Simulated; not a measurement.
# Ir3Ru2: further runs on a relaxed guess

The task, for Ir3Ru2: get its elastic tensor and see how the gap depends on the level of theory.

Computed with an electronic-structure code (DFT PBE, scalar-relativistic, plane waves, PAW, unless a step names another level, unless a step's input says otherwise).

1 further run of the same task is left out (set aside as unsound or not needed). Runs told in other sessions of the task aren't counted.

## Step 1: The system as given

It takes space group P-6m2 (No. 187, hexagonal). The conventional cell has a = 2.739 Å, b = 2.739 Å, c = 21.902 Å, α = 90.00°, β = 90.00°, γ = 120.00°. Ru (site symmetry 3m) is surrounded by 9 Ru at 2.63 to 2.74 Å and 3 Ir at 2.71 Å. Around Ru (site symmetry 3m) lie 9 Ru at 2.63 to 2.74 Å and 3 Ir at 2.68 Å. Ir (site symmetry 3m) has 3 Ru at 2.68 Å and 9 Ir at 2.74 to 2.75 Å in its first shell of neighbours. Ir (site symmetry -6m2) is surrounded by 12 Ir at 2.74 Å. Ir (site symmetry -6m2) is surrounded by 6 Ru at 2.71 Å and 6 Ir at 2.74 Å. Around Ir (site symmetry 3m) lie 12 Ir at 2.74 to 2.75 Å.

Structure file:

```cif
data_structure
_symmetry_space_group_name_H-M 'P-6m2'
_symmetry_Int_Tables_number 187
_cell_length_a 2.7393
_cell_length_b 2.7393
_cell_length_c 21.9020
_cell_angle_alpha 90.000
_cell_angle_beta 90.000
_cell_angle_gamma 120.000
_cell_volume 142.33
loop_
_atom_site_label
_atom_site_type_symbol
_atom_site_symmetry_multiplicity
_atom_site_Wyckoff_symbol
_atom_site_fract_x
_atom_site_fract_y
_atom_site_fract_z
_atom_site_occupancy
Ru1 Ru 2 h 0.33333 0.66667 0.89950 1
Ru2 Ru 2 i 0.66667 0.33333 0.19626 1
Ir1 Ir 2 h 0.33333 0.66667 0.29533 1
Ir2 Ir 1 d 0.33333 0.66667 0.50000 1
Ir3 Ir 1 e 0.66667 0.33333 0.00000 1
Ir4 Ir 2 i 0.66667 0.33333 0.39797 1
```

It is the end of an earlier relaxation with the same method, from a generated guess; it needn't be the stable form of this composition. At a tolerance of 0.05 Å it has space group P-6m2 (No. 187); it has 14.23 Å³/atom, an uncorrected energy of +0.01 eV/atom over the elements and, on its mesh, gap none (metal).

## Step 2: Elastic constants, atoms relaxed

input.yaml

```yaml
crystal:
  lattice:
    - [2.7405133619, 0.0, 0.0]
    - [-1.370256681, 2.3733541908, 0.0]
    - [0.0, 0.0, 21.9257409275]
  atoms:
    - { symbol: Ru, position: [0.3333333333, 0.6666666667, 0.8995723408] }
    - { symbol: Ru, position: [0.3333333333, 0.6666666667, 0.1004276592] }
    - { symbol: Ru, position: [0.6666666667, 0.3333333333, 0.1962238165] }
    - { symbol: Ru, position: [0.6666666667, 0.3333333333, 0.8037761835] }
    - { symbol: Ir, position: [0.3333333333, 0.6666666667, 0.2953862627] }
    - { symbol: Ir, position: [0.3333333333, 0.6666666667, 0.5] }
    - { symbol: Ir, position: [0.3333333333, 0.6666666667, 0.7046137373] }
    - { symbol: Ir, position: [0.6666666667, 0.3333333333, 0.0] }
    - { symbol: Ir, position: [0.6666666667, 0.3333333333, 0.3980278122] }
    - { symbol: Ir, position: [0.6666666667, 0.3333333333, 0.6019721878] }
basis:
  ecutwfc: 420
kpoints:
  mp_grid: { grid: [18, 18, 2] }
hamiltonian:
  xc: pbe
scf:
  occupations: { method: fermi_dirac, width: 0.15 }
output:
  forces: true
  stress: true
  eigenvalues: true
elastic:
  mode: relaxed_ion
  amplitude: 0.005
  stencil: two_point
```

On the command line:

```sh
$ dft run input.yaml --threads 4 --pin off --max-ram 8192MiB --backend cpu --events-out ev --progress --plain --runs-dir out
```

Standard output:

```text
Warning: RAYON_NUM_THREADS=4 ignored (pool sized by the plan → 4); use --threads N
band count auto-derived: 105 (N_el = 166.0; filled up to band 83; 100 by the electrons, moments and atoms)
Engine: dft, aarch64-unknown-linux-gnu
Pseudopotentials: kind: paw
Pseudopotential: Ru, paw, valence charge 16, recommended cutoff 420 eV (normal), Ru.paw
Pseudopotential: Ir, paw, valence charge 17, recommended cutoff 420 eV (normal), Ir.paw
Functional definition: PBE
  parameter kappa = 0.804
  parameter beta = 0.06672455060314922
  exchange = pbe_x(kappa = kappa, mu = beta*pi^2/3)
  correlation = pbe_c(beta = beta)
Crystal: 10 atoms, lattice volume = 142.610 Å³
Basis set: ecut = 420 eV, 2791 PW (Γ), exchange–correlation on 40×40×300 points (8 copies of the dense FFT grid, shifted against one another)
Bands: 105, of which v1, the nominal top of the filled ones, is band 83 counted from 1 (82 counted from 0)
Symmetry: 12 space group operations
Space group: P-6m2 (ITA 187), of the structure as read, at distance tolerance 5.2e-5 Å
k-points: 74 of 648 (time reversal used)
Non-local potential: Ru, projectors of the file, l = 0: 3, l = 1: 2, l = 2: 2, l = 3: 1
Non-local potential: Ir, projectors of the file, l = 0: 3, l = 1: 2, l = 2: 2, l = 3: 1
PAW form: soft (Blöchl's): semilocal exchange-correlation on the pseudo side does not see the compensation charge
PAW one-centre angular grid: Ru, 590 points (default); XC on 64 Gauss nodes
PAW one-centre angular grid: Ir, 590 points (default); XC on 64 Gauss nodes
Initial density: superposition of atomic densities (neutral atoms: chi_scale 0, normalization atom), corrected by the library's trained network
Initial wavefunctions: pseudopotential atomic-orbital guess
Functional: x = pbe(κ = 0.804, μ = 0.2195149727645171), c = pbe(β = 0.06672455060314922)
SCF iter   1: F=—  HF=-95126.929641 eV  |F-HF|=—  |Δ(HF+E_count)|=         —  Δρ=9.16e-3  dr2=9.57e-1  ethr=1.77e-3  ⟨swp⟩=5.2  Hψ=24815  notcnv=0  defer=159
preconditioner: auto → Kerker (q_TF=auto, 2.798 Å⁻¹)  [metal: Δε(μ)=0.016 eV  Ē_g=7.635 eV  σ=0.150 eV  W_gap=0.03  n_scr=60 (ndim 8)  ℏωp=28.8 eV  f_vac=0.000  D(μ)=10.21/eV (n_scr^D=126)]
SCF iter   2: F=—  HF=-95126.942458 eV  |F-HF|=—  |Δ(HF+E_count)|=   1.28e-2  Δρ=5.30e-3  dr2=3.65e-1  ethr=5.76e-4  ⟨swp⟩=1.1  Hψ=8961  notcnv=0  defer=153
SCF iter   3: F=—  HF=-95126.945513 eV  |F-HF|=—  |Δ(HF+E_count)|=   3.06e-3  Δρ=6.14e-4  dr2=6.53e-3  ethr=2.20e-4  ⟨swp⟩=1.0  Hψ=7532  notcnv=0  defer=153
SCF iter   4: F=—  HF=-95126.945298 eV  |F-HF|=—  |Δ(HF+E_count)|=   2.16e-4  Δρ=2.15e-4  dr2=1.80e-3  ethr=3.93e-6  ⟨swp⟩=1.0  Hψ=7532  notcnv=0  defer=153
SCF iter   5: F=—  HF=-95126.945280 eV  |F-HF|=—  |Δ(HF+E_count)|=   1.75e-5  Δρ=9.58e-5  dr2=1.02e-5  ethr=1.09e-6  ⟨swp⟩=1.0  Hψ=7532  notcnv=0  defer=153
SCF iter   6: F=—  HF=-95126.945283 eV  |F-HF|=—  |Δ(HF+E_count)|=   3.24e-6  Δρ=2.24e-5  dr2=1.19e-5  ethr=6.13e-9  ⟨swp⟩=2.0  Hψ=13283  notcnv=0  defer=153
SCF iter   7: F=—  HF=-95126.945283 eV  |F-HF|=—  |Δ(HF+E_count)|=   7.65e-8  Δρ=4.32e-6  dr2=3.60e-7  ethr=6.13e-9  ⟨swp⟩=1.0  Hψ=7532  notcnv=0  defer=153
SCF iter   8: F=—  HF=-95126.945283 eV  |F-HF|=—  |Δ(HF+E_count)|=   1.09e-8  Δρ=1.25e-6  dr2=6.00e-8  ethr=2.17e-10  ⟨swp⟩=1.0  Hψ=7532  notcnv=0  defer=153
SCF iter   9: F=—  HF=-95126.945283 eV  |F-HF|=—  |Δ(HF+E_count)|=   1.14e-9  Δρ=3.61e-7  dr2=2.95e-9  ethr=3.62e-11  ⟨swp⟩=1.0  Hψ=7532  notcnv=0  defer=153
SCF iter  10: F=—  HF=-95126.945283 eV  |F-HF|=—  |Δ(HF+E_count)|=    0.00e0  Δρ=8.64e-8  dr2=6.82e-11  ethr=1.78e-12  ⟨swp⟩=1.0  Hψ=7535  notcnv=0  defer=153
SCF iter  11: F=—  HF=-95126.945283 eV  |F-HF|=—  |Δ(HF+E_count)|=  1.46e-11  Δρ=2.49e-8  dr2=2.18e-12  ethr=4.11e-14 (applied; sched 1.00e-12)  ⟨swp⟩=1.9  Hψ=10073  notcnv=0  defer=191
SCF iter  12: F=—  HF=-95126.945283 eV  |F-HF|=—  |Δ(HF+E_count)|=    0.00e0  Δρ=5.57e-9  dr2=2.90e-13  ethr=1.31e-15 (applied; sched 1.00e-12)  ⟨swp⟩=1.8  Hψ=9103  notcnv=0  defer=238
SCF iter  13: F=-95126.945283 eV  HF=-95126.945283 eV  |F-HF|=0.00e0  |Δ(HF+E_count)|=    0.00e0  Δρ=1.80e-9  dr2=4.55e-14  ethr=1.00e-12  ⟨swp⟩=8.7  Hψ=24468  notcnv=0
SCF 1 converged in 13 iterations: F = -95126.945283 eV  dr2 = 4.55e-14
Crystal: 10 atoms, lattice volume = 141.897 Å³
Basis set: ecut = 420 eV, 2783 PW (Γ), exchange–correlation on 40×40×300 points (8 copies of the dense FFT grid, shifted against one another)
Symmetry: 4 space group operations
k-points: 182 of 648 (time reversal used)
Initial density: handed on by an earlier stage of this run
Initial wavefunctions: pseudopotential atomic-orbital guess (no wavefunctions were taken with the density)
iter 1 solved again at ethr=1.86e-4 eV; its pass at ethr=3.10e-3 eV (dr2=3.09e-1 eV) is discarded
SCF iter   1: F=—  HF=-95127.062315 eV  |F-HF|=—  |Δ(HF+E_count)|=         —  Δρ=1.76e-2  dr2=3.14e-1  ethr=1.86e-4  ⟨swp⟩=1.9  Hψ=81565  notcnv=0
preconditioner: auto → Kerker (q_TF=auto, 2.801 Å⁻¹)  [metal: Δε(μ)=0.001 eV  Ē_g=7.700 eV  σ=0.150 eV  W_gap=0.00  n_scr=60 (ndim 8)  ℏωp=28.9 eV  f_vac=0.000  D(μ)=9.99/eV (n_scr^D=126)]
SCF iter   2: F=—  HF=-95126.961278 eV  |F-HF|=—  |Δ(HF+E_count)|=   1.01e-1  Δρ=7.60e-3  dr2=6.35e-2  ethr=1.86e-4  ⟨swp⟩=2.0  Hψ=28626  notcnv=0
SCF iter   3: F=—  HF=-95126.938556 eV  |F-HF|=—  |Δ(HF+E_count)|=   2.27e-2  Δρ=1.09e-3  dr2=1.04e-3  ethr=3.82e-5  ⟨swp⟩=3.0  Hψ=40160  notcnv=0
SCF iter   4: F=—  HF=-95126.938630 eV  |F-HF|=—  |Δ(HF+E_count)|=   7.39e-5  Δρ=1.78e-4  dr2=1.30e-4  ethr=6.24e-7  ⟨swp⟩=2.4  Hψ=35181  notcnv=0
SCF iter   5: F=—  HF=-95126.938619 eV  |F-HF|=—  |Δ(HF+E_count)|=   1.07e-5  Δρ=4.00e-5  dr2=2.35e-6  ethr=7.85e-8  ⟨swp⟩=1.0  Hψ=19110  notcnv=0
SCF iter   6: F=—  HF=-95126.938620 eV  |F-HF|=—  |Δ(HF+E_count)|=   7.25e-7  Δρ=8.28e-6  dr2=1.68e-6  ethr=1.42e-9  ⟨swp⟩=2.1  Hψ=26163  notcnv=0
SCF iter   7: F=—  HF=-95126.938620 eV  |F-HF|=—  |Δ(HF+E_count)|=   5.54e-9  Δρ=2.71e-6  dr2=3.60e-7  ethr=1.01e-9  ⟨swp⟩=1.0  Hψ=19110  notcnv=0
SCF iter   8: F=—  HF=-95126.938620 eV  |F-HF|=—  |Δ(HF+E_count)|=   3.22e-9  Δρ=8.06e-7  dr2=2.00e-8  ethr=2.17e-10  ⟨swp⟩=1.0  Hψ=19110  notcnv=0
SCF iter   9: F=—  HF=-95126.938620 eV  |F-HF|=—  |Δ(HF+E_count)|=  7.28e-10  Δρ=1.75e-7  dr2=1.10e-10  ethr=1.20e-11  ⟨swp⟩=1.0  Hψ=19111  notcnv=0
SCF iter  10: F=—  HF=-95126.938620 eV  |F-HF|=—  |Δ(HF+E_count)|=    0.00e0  Δρ=4.29e-8  dr2=1.65e-11  ethr=6.62e-14 (applied; sched 1.00e-12)  ⟨swp⟩=2.0  Hψ=31752  notcnv=0
SCF iter  11: F=—  HF=-95126.938620 eV  |F-HF|=—  |Δ(HF+E_count)|=  2.91e-11  Δρ=1.41e-8  dr2=1.58e-12  ethr=9.95e-15 (applied; sched 1.00e-12)  ⟨swp⟩=1.0  Hψ=19124  notcnv=0
SCF iter  12: F=-95126.938620 eV  HF=-95126.938620 eV  |F-HF|=2.91e-11  |Δ(HF+E_count)|=  2.91e-11  Δρ=3.43e-9  dr2=7.25e-14  ethr=1.00e-12  ⟨swp⟩=3.0  Hψ=61917  notcnv=0
SCF 2 converged in 12 iterations: F = -95126.938620 eV  dr2 = 7.25e-14
relax step   1: F+E_penalty+E_count = -95126.93862002 eV  Δ(F+E_penalty+E_count) = +0.000e0 eV  max|allowed force component| = 1.175e-2 eV/Å  Δτ_max = 0.0000 Å  (12 SCF iters, accepted)
[... from here on, the SCF cycles and remarks between the steps are left out ...]
relax step   2: F+E_penalty+E_count = -95126.93862800 eV  Δ(F+E_penalty+E_count) = -7.983e-6 eV  max|allowed force component| = 8.413e-3 eV/Å  Δτ_max = 0.0024 Å  (10 SCF iters, accepted)
relax step   3: F+E_penalty+E_count = -95126.93865721 eV  Δ(F+E_penalty+E_count) = -2.921e-5 eV  max|allowed force component| = 3.027e-4 eV/Å  Δτ_max = 0.0013 Å  (9 SCF iters, accepted)
relax step   4: F+E_penalty+E_count = -95126.93865722 eV  Δ(F+E_penalty+E_count) = -1.369e-8 eV  max|allowed force component| = 9.436e-5 eV/Å  Δτ_max = 0.0000 Å  (11 SCF iters, accepted)
relax step   5: F+E_penalty+E_count = -95126.93865723 eV  Δ(F+E_penalty+E_count) = -1.033e-9 eV  max|allowed force component| = 2.540e-5 eV/Å  Δτ_max = 0.0000 Å  (11 SCF iters, accepted)
relax step   1: F+E_penalty+E_count = -95126.93884286 eV  Δ(F+E_penalty+E_count) = +0.000e0 eV  max|allowed force component| = 1.117e-2 eV/Å  Δτ_max = 0.0000 Å  (12 SCF iters, accepted)
relax step   2: F+E_penalty+E_count = -95126.93887705 eV  Δ(F+E_penalty+E_count) = -3.419e-5 eV  max|allowed force component| = 3.736e-4 eV/Å  Δτ_max = 0.0012 Å  (9 SCF iters, accepted)
relax step   3: F+E_penalty+E_count = -95126.93887708 eV  Δ(F+E_penalty+E_count) = -3.100e-8 eV  max|allowed force component| = 1.911e-5 eV/Å  Δτ_max = 0.0001 Å  (12 SCF iters, accepted)
relax step   1: F+E_penalty+E_count = -95126.93836536 eV  Δ(F+E_penalty+E_count) = +0.000e0 eV  max|allowed force component| = 1.574e-2 eV/Å  Δτ_max = 0.0000 Å  (13 SCF iters, accepted)
relax step   2: F+E_penalty+E_count = -95126.93837379 eV  Δ(F+E_penalty+E_count) = -8.425e-6 eV  max|allowed force component| = 1.379e-2 eV/Å  Δτ_max = 0.0033 Å  (10 SCF iters, accepted)
relax step   3: F+E_penalty+E_count = -95126.93840228 eV  Δ(F+E_penalty+E_count) = -2.849e-5 eV  max|allowed force component| = 7.850e-4 eV/Å  Δτ_max = 0.0018 Å  (9 SCF iters, accepted)
relax step   4: F+E_penalty+E_count = -95126.93840218 eV  Δ(F+E_penalty+E_count) = +9.638e-8 eV  max|allowed force component| = 9.471e-4 eV/Å  Δτ_max = 0.0002 Å  (9 SCF iters, rejected (line search))
relax step   5: F+E_penalty+E_count = -95126.93840235 eV  Δ(F+E_penalty+E_count) = -7.670e-8 eV  max|allowed force component| = 5.726e-6 eV/Å  Δτ_max = 0.0001 Å  (12 SCF iters, accepted)
relax step   1: F+E_penalty+E_count = -95126.93858861 eV  Δ(F+E_penalty+E_count) = +0.000e0 eV  max|allowed force component| = 1.528e-2 eV/Å  Δτ_max = 0.0000 Å  (13 SCF iters, accepted)
relax step   2: F+E_penalty+E_count = -95126.93862685 eV  Δ(F+E_penalty+E_count) = -3.825e-5 eV  max|allowed force component| = 2.850e-3 eV/Å  Δτ_max = 0.0016 Å  (9 SCF iters, accepted)
relax step   3: F+E_penalty+E_count = -95126.93862750 eV  Δ(F+E_penalty+E_count) = -6.475e-7 eV  max|allowed force component| = 3.055e-4 eV/Å  Δτ_max = 0.0001 Å  (8 SCF iters, accepted)
relax step   4: F+E_penalty+E_count = -95126.93862751 eV  Δ(F+E_penalty+E_count) = -1.192e-8 eV  max|allowed force component| = 1.487e-5 eV/Å  Δτ_max = 0.0000 Å  (12 SCF iters, accepted)
relax step   1: F+E_penalty+E_count = -95126.94396553 eV  Δ(F+E_penalty+E_count) = +0.000e0 eV  max|allowed force component| = 1.155e-2 eV/Å  Δτ_max = 0.0000 Å  (12 SCF iters, accepted)
relax step   2: F+E_penalty+E_count = -95126.94402332 eV  Δ(F+E_penalty+E_count) = -5.779e-5 eV  max|allowed force component| = 8.194e-3 eV/Å  Δτ_max = 0.0083 Å  (10 SCF iters, accepted)
relax step   3: F+E_penalty+E_count = -95126.94403892 eV  Δ(F+E_penalty+E_count) = -1.559e-5 eV  max|allowed force component| = 3.101e-4 eV/Å  Δτ_max = 0.0024 Å  (9 SCF iters, accepted)
relax step   4: F+E_penalty+E_count = -95126.94403895 eV  Δ(F+E_penalty+E_count) = -3.484e-8 eV  max|allowed force component| = 3.134e-5 eV/Å  Δτ_max = 0.0001 Å  (11 SCF iters, accepted)
iter 1 solved again at ethr=1.00e-12 eV; its pass at ethr=3.10e-3 eV (dr2=4.22e-10 eV) is discarded
SCF iter   1: F=—  HF=-95126.944043 eV  |F-HF|=—  |Δ(HF+E_count)|=         —  Δρ=8.49e-7  dr2=4.35e-10  ethr=1.00e-12  ⟨swp⟩=2.0  Hψ=72999  notcnv=0
SCF iter   2: F=—  HF=-95126.944039 eV  |F-HF|=—  |Δ(HF+E_count)|=   4.25e-6  Δρ=4.02e-7  dr2=7.82e-11  ethr=2.62e-13 (applied; sched 1.00e-12)  ⟨swp⟩=3.1  Hψ=49155  notcnv=0
SCF iter   3: F=—  HF=-95126.944039 eV  |F-HF|=—  |Δ(HF+E_count)|=    0.00e0  Δρ=2.69e-7  dr2=3.76e-11  ethr=4.71e-14 (applied; sched 1.00e-12)  ⟨swp⟩=1.0  Hψ=19110  notcnv=0
SCF iter   4: F=—  HF=-95126.944039 eV  |F-HF|=—  |Δ(HF+E_count)|=  1.46e-11  Δρ=1.46e-7  dr2=1.25e-11  ethr=2.27e-14 (applied; sched 1.00e-12)  ⟨swp⟩=1.0  Hψ=19110  notcnv=0
SCF iter   5: F=—  HF=-95126.944039 eV  |F-HF|=—  |Δ(HF+E_count)|=  1.46e-11  Δρ=1.17e-7  dr2=8.18e-12  ethr=7.55e-15 (applied; sched 1.00e-12)  ⟨swp⟩=1.0  Hψ=19110  notcnv=0
SCF iter   6: F=—  HF=-95126.944039 eV  |F-HF|=—  |Δ(HF+E_count)|=  1.46e-11  Δρ=7.66e-8  dr2=3.54e-12  ethr=4.93e-15 (applied; sched 1.00e-12)  ⟨swp⟩=1.0  Hψ=19110  notcnv=0
SCF iter   7: F=—  HF=-95126.944039 eV  |F-HF|=—  |Δ(HF+E_count)|=  1.46e-11  Δρ=5.38e-8  dr2=1.78e-12  ethr=2.13e-15 (applied; sched 1.00e-12)  ⟨swp⟩=1.0  Hψ=19110  notcnv=0
SCF iter   8: F=—  HF=-95126.944039 eV  |F-HF|=—  |Δ(HF+E_count)|=    0.00e0  Δρ=5.84e-8  dr2=2.07e-12  ethr=1.07e-15 (applied; sched 1.00e-12)  ⟨swp⟩=1.0  Hψ=19110  notcnv=0
SCF iter   9: F=—  HF=-95126.944039 eV  |F-HF|=—  |Δ(HF+E_count)|=  1.46e-11  Δρ=4.00e-8  dr2=9.62e-13  ethr=1.25e-15 (applied; sched 1.00e-12)  ⟨swp⟩=1.0  Hψ=19110  notcnv=0
iter 10 did not close the SCF: its close was put off for the readings that it lacked (scf_convergence_deferred on its scf_iter line)
SCF iter  10: F=-95126.944039 eV  HF=-95126.944039 eV  |F-HF|=0.00e0  |Δ(HF+E_count)|=    0.00e0  Δρ=4.58e-10  dr2=3.10e-16  ethr=5.79e-16 (applied; sched 1.00e-12)  ⟨swp⟩=1.0  Hψ=19113  notcnv=0
iter 11 did not close the SCF: its close was put off for the readings that it lacked (scf_convergence_deferred on its scf_iter line)
SCF iter  11: F=-95126.944039 eV  HF=-95126.944039 eV  |F-HF|=2.91e-11  |Δ(HF+E_count)|=  1.46e-11  Δρ=1.65e-10  dr2=1.75e-16  ethr=6.02e-17 (applied; sched 1.00e-12)  ⟨swp⟩=1.0  Hψ=19110  notcnv=0
iter 12 did not close the SCF: its close was put off for the readings that it lacked (scf_convergence_deferred on its scf_iter line)
SCF iter  12: F=-95126.944039 eV  HF=-95126.944039 eV  |F-HF|=0.00e0  |Δ(HF+E_count)|=  1.46e-11  Δρ=1.26e-10  dr2=3.53e-17  ethr=6.02e-17 (applied; sched 1.00e-12)  ⟨swp⟩=1.0  Hψ=19110  notcnv=0
iter 13 did not close the SCF: its close was put off for the readings that it lacked (scf_convergence_deferred on its scf_iter line)
SCF iter  13: F=-95126.944039 eV  HF=-95126.944039 eV  |F-HF|=2.91e-11  |Δ(HF+E_count)|=  2.91e-11  Δρ=5.07e-11  dr2=6.24e-18  ethr=6.02e-17 (applied; sched 1.00e-12)  ⟨swp⟩=1.0  Hψ=19110  notcnv=0
SCF iter  14: F=-95126.944039 eV  HF=-95126.944039 eV  |F-HF|=0.00e0  |Δ(HF+E_count)|=  2.91e-11  Δρ=1.29e-11  dr2=3.22e-19  ethr=1.00e-12  ⟨swp⟩=2.0  Hψ=39676  notcnv=0
SCF 27 converged in 14 iterations: F = -95126.944039 eV  dr2 = 3.22e-19
iter 1 solved again at ethr=4.03e-5 eV; its pass at ethr=3.10e-3 eV (dr2=6.69e-2 eV) is discarded
SCF iter   1: F=—  HF=-95126.972078 eV  |F-HF|=—  |Δ(HF+E_count)|=         —  Δρ=9.14e-3  dr2=6.71e-2  ethr=4.03e-5  ⟨swp⟩=2.2  Hψ=92246  notcnv=0
Step cancelled. What follows is not a result of the run: it is the report of the last solve that finished, which converged after 14 SCF iterations.
Free energy (F): -95126.944039 eV
Harris-Foulkes:  -95126.944039 eV  (|F-HF|=0.00e0)
Internal energy: -95126.182156 eV  (E = F + TS)
E sigma→0 (E₀):  -95126.563097 eV
Entropy (-TS):   -0.761883 eV (-76.188 meV/atom)
Fermi energy:    24.280671 eV
--- Per-component energies (eV) ---
  E_band       = -814.923409
  E_kinetic    = 5788.452988
  E_local      = -11695.885996  (includes V_loc(G=0)·N_el)
  E_nonlocal   = 1807.464404
  E_hartree    = 4158.526170
  E_xc         = -2368.336225
  E_vxc        = -2755.272909  (∫ρ·V_xc dr)
  E_paw        = -69182.626592  (= ΣΔE_a)
  E_vpaw       = -2276.733876  (= ΣTr[D̂ρ^β])
  E_aug_tail   = -0.000359  (compensation charges beyond the density's cutoff)
  E_ewald      = -23633.776546
  E_smearing   = -0.761883  (= −TS)
  E_closure    = 0.000000  (closes the sum)
  Σ components = -95126.944039   (vs F -95126.944039, Δ=0.00e0)
--- Forces (eV/Å), atoms counted from 1 ---
  atom   1  Ru    -0.00000000     0.00001080     0.00000201
  atom   2  Ru     0.00000000    -0.00001028    -0.00000132
  atom   3  Ru     0.00000000    -0.00000068    -0.00001244
  atom   4  Ru     0.00000000    -0.00000498     0.00001202
  atom   5  Ir     0.00000000    -0.00001231    -0.00001372
  atom   6  Ir     0.00000000    -0.00000377    -0.00000308
  atom   7  Ir    -0.00000000     0.00000579     0.00001574
  atom   8  Ir    -0.00000000     0.00000521     0.00000035
  atom   9  Ir    -0.00000000     0.00003134     0.00000037
  atom  10  Ir     0.00000000    -0.00002112     0.00000005
  max |Σ_I F_I| component: 2.43e-11 eV/Å
--- Stress (GPa, compression-positive) ---
       -0.003129      -0.000000      -0.000000
       -0.000000       0.001375       0.549868
       -0.000000       0.549868       0.015393
  P = ⅓ Tr σ = 0.0045 GPa (0.045 kbar)
End of that report.
Error: SIGTERM received: cancelled by the caller after 1 completed SCF iterations
```

Wall time 23 min (4 threads of Arm Neoverse V2, shared host).

Time ran out before the run ended; nothing from it is used below.

[end of part 1 of 3]
